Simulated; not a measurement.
Below is the output of a Python script on the program's Python interface that makes a geometry optimisation of C2H4BFO, SMILES CC(=O)BF. Write a script that gives it. Use: B3LYP, def2-SVP basis, multiplicity 1, D3BJ dispersion.

```xyz
9

C     0.2871   -1.2350    0.1499
C     0.4582    0.2418   -0.2294
O     1.4992    0.5993   -0.7122
B    -0.5995    1.3119   -0.0160
F    -0.4552    2.6781   -0.3840
H     0.0107   -1.2541    1.2206
H     1.1711   -1.7931   -0.0772
H    -0.5741   -1.5819   -0.4526
H    -1.7090    0.9868    0.4838
```

```console
$ python run_opt.py
step   1  E = -7574.302916 eV  max force 3.8650 eV/A
step   2  E = -7574.727861 eV  max force 2.4188 eV/A
step   3  E = -7574.751993 eV  max force 1.2391 eV/A
step   4  E = -7574.816728 eV  max force 0.4943 eV/A
step   5  E = -7574.821427 eV  max force 0.2018 eV/A
step   6  E = -7574.822326 eV  max force 0.0340 eV/A
step   7  E = -7574.822503 eV  max force 0.0262 eV/A
step   8  E = -7574.822592 eV  max force 0.0182 eV/A
E = -7574.822804 eV = -278.3696036 Ha
converged: True  doubts: none
pair        before    after (A)
C0-C1        1.5343   1.5125
C0-H5        1.1060   1.1041
C0-H6        1.0698   1.0986
C0-H7        1.1068   1.1043
C1-O2        1.2019   1.2183
C1-B3        1.5197   1.6174
B3-F4        1.4222   1.3128
B3-H8        1.2596   1.2086
```

One script that gives this output:

`run_opt.py`
```python
"""Minimum-energy structure of C2H4BFO."""

import itertools

import dft as az
from ase.data import atomic_numbers, covalent_radii
import numpy as np

mol = (
    az.Crystal.molecule()
    .atom("C", (0.2871, -1.235, 0.1499))
    .atom("C", (0.4582, 0.2418, -0.2294))
    .atom("O", (1.4992, 0.5993, -0.7122))
    .atom("B", (-0.5995, 1.3119, -0.016))
    .atom("F", (-0.4552, 2.6781, -0.384))
    .atom("H", (0.0107, -1.2541, 1.2206))
    .atom("H", (1.1711, -1.7931, -0.0772))
    .atom("H", (-0.5741, -1.5819, -0.4526))
    .atom("H", (-1.709, 0.9868, 0.4838))
)

calculation = (
    mol.calculation()
    .basis(gaussian="def2-SVP")
    .functional("b3lyp", dispersion="d3bj")
)
symbols = [site.symbol for site in mol.cartesian_sites]
start = np.array([site.position_ang for site in mol.cartesian_sites], dtype=float)
def progress(event):
    if event["event"] == "relax_step":
        row = event["data"]
        print(f"step {row['step']:3d}  E = {row['lagrangian_ev']:.6f} eV  max force {row['allowed_force_max_ev_ang']:.4f} eV/A")


rep = calculation.relax(force_tolerance=0.02, max_steps=100).session().plan().execute(on_event=progress).report
end = np.array(rep["positions_ang"])

print(f"E = {rep['free_energy_ev']:.6f} eV = {rep['free_energy_ev'] / 27.211386246:.7f} Ha")
print("converged:", rep["converged"], " doubts:", rep["published_state_doubts"] or "none")

# pairs closer than 1.2 times the sum of covalent radii, before or after
radius = [covalent_radii[atomic_numbers[s]] for s in symbols]
span = lambda where, i, j: np.linalg.norm(where[i] - where[j])
bonded = [(i, j) for i, j in itertools.combinations(range(len(symbols)), 2) if min(span(start, i, j), span(end, i, j)) < 1.2 * (radius[i] + radius[j])]
print("pair        before    after (A)")
for i, j in bonded:
    print(f"{symbols[i]}{i}-{symbols[j]}{j}".ljust(10), f"{span(start, i, j):8.4f} {span(end, i, j):8.4f}")
with open("c2h4bfo_opt.xyz", "w") as handle:
    handle.write(f"{len(symbols)}\nrelaxed C2H4BFO\n")
    handle.writelines(f"{s:2s} {x:11.6f} {y:11.6f} {z:11.6f}\n" for s, (x, y, z) in zip(symbols, end))
```

Reading the output:
- Total energies depend on the basis set; only differences at equal settings carry meaning.
- The end point is the stationary point reached from this start; no frequency run checks that it is a minimum, and the basis set is modest.
- b3lyp holds the VWN-RPA fit, as in Gaussian; the form of ORCA and Turbomole is b3lyp5.
- It ran for 16 s on 1 thread of AMD EPYC 9R45 96-Core Processor (Zen 5), on a shared host, peak memory 0.26 GiB.

(Lines on the test bed's own set-up are left out of the output.)
